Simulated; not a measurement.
# Ba2Re: from a guess to a relaxed structure

The task: take a trial cell of Ba2Re to zero force and stress.

Method: DFT PBE, scalar-relativistic, plane waves, PAW.

## 1. The system as given

Symmetry: P-3m1, No. 164, trigonal system. Conventional cell: a = 6.374 Å, b = 6.374 Å, c = 3.903 Å, α = 90.00°, β = 90.00°, γ = 120.00°. Ba (site symmetry 3m) is surrounded by 3 Re at 3.90 Å and 5 Ba at 3.90 Å. Re (site symmetry -3m) has 6 Ba at 3.90 Å and 2 Re at 3.90 Å as nearest neighbours.

Structure file:

```xyz
3
Lattice="6.3742 0.0000 0.0000 -3.1871 5.5202 0.0000 0.0000 0.0000 3.9034" Properties=species:S:1:pos:R:3 pbc="T T T"
Ba    3.1871    1.8401    2.6023
Ba    0.0000    3.6802    1.3011
Re    0.0000    0.0000    0.0000
```

A structure generator made this guess: ordered superstructure of bcc (P-3m1, No. 164). The dimensions are guesses.

## 2. A first look at the guess

input.yaml reads:

```yaml
crystal:
  lattice:
    - [6.37423268, 0.0, 0.0]
    - [-3.18711634, 5.52024743, 0.0]
    - [0.0, 0.0, 3.90340439]
  atoms:
    - { symbol: Ba, position: [0.66666667, 0.33333333, 0.66666667] }
    - { symbol: Ba, position: [0.33333333, 0.66666667, 0.33333333] }
    - { symbol: Re, position: [0.0, 0.0, 0.0] }
basis:
  ecutwfc: 420
kpoints:
  mp_grid: { grid: [3, 3, 4] }
hamiltonian:
  xc: pbe
scf:
  occupations: { method: gaussian, width: 0.1 }
  lower_state_search: "off"
output:
  forces: true
  stress: true
  eigenvalues: true
```

Launch:

```
> dft run input.yaml --threads 1 --pin off --max-ram 2048MiB --backend cpu --events-out ev --progress --plain --runs-dir out
```

What it wrote (excerpt; [...] marks lines left out):

```text
[...]
SCF converged after 7 iterations
Free energy (F): -22761.823709 eV
[...]
E sigma→0 (E₀):  -22761.816399 eV
Entropy (-TS):   -0.014618 eV (-4.873 meV/atom)
Fermi energy:    7.485452 eV
[...]
--- Forces (eV/Å), atoms counted from 1 ---
  atom   1  Ba     0.00000000     0.00000000     0.25237725
  atom   2  Ba    -0.00000000     0.00000000    -0.25237725
  atom   3  Re     0.00000000    -0.00000000     0.00000000
[...]
--- Stress (GPa, compression-positive) ---
       -7.171528       0.000000       0.000000
        0.000000      -7.171528       0.000000
        0.000000       0.000000      -5.484710
  P = ⅓ Tr σ = -6.6093 GPa (-66.093 kbar)
--- Band table (eV; the first three rows and the last of 10) ---
  k-point 0: bands = ["-71.7710", "-33.7603", "-33.5400", "-33.5400", "-21.1905", "-21.0724", "-6.5761", "-6.5761", "-6.0547", "-6.0531", "-6.0531", "-5.9595", "3.8618", "6.6556", "7.2962", "7.2962", "7.4962", "7.7896", "7.7896", "7.8430", "7.8430", "8.4940"]
[...]
```

It took 2.8 s on 1 thread of Arm Neoverse V1, shared host; peak memory 0.36 GiB.

The probe gives pressure -6.6 GPa, largest force 0.25 eV/Å, gap on this mesh none (metal). A cheap, loose relaxation comes first.

[end of part 1 of 3]
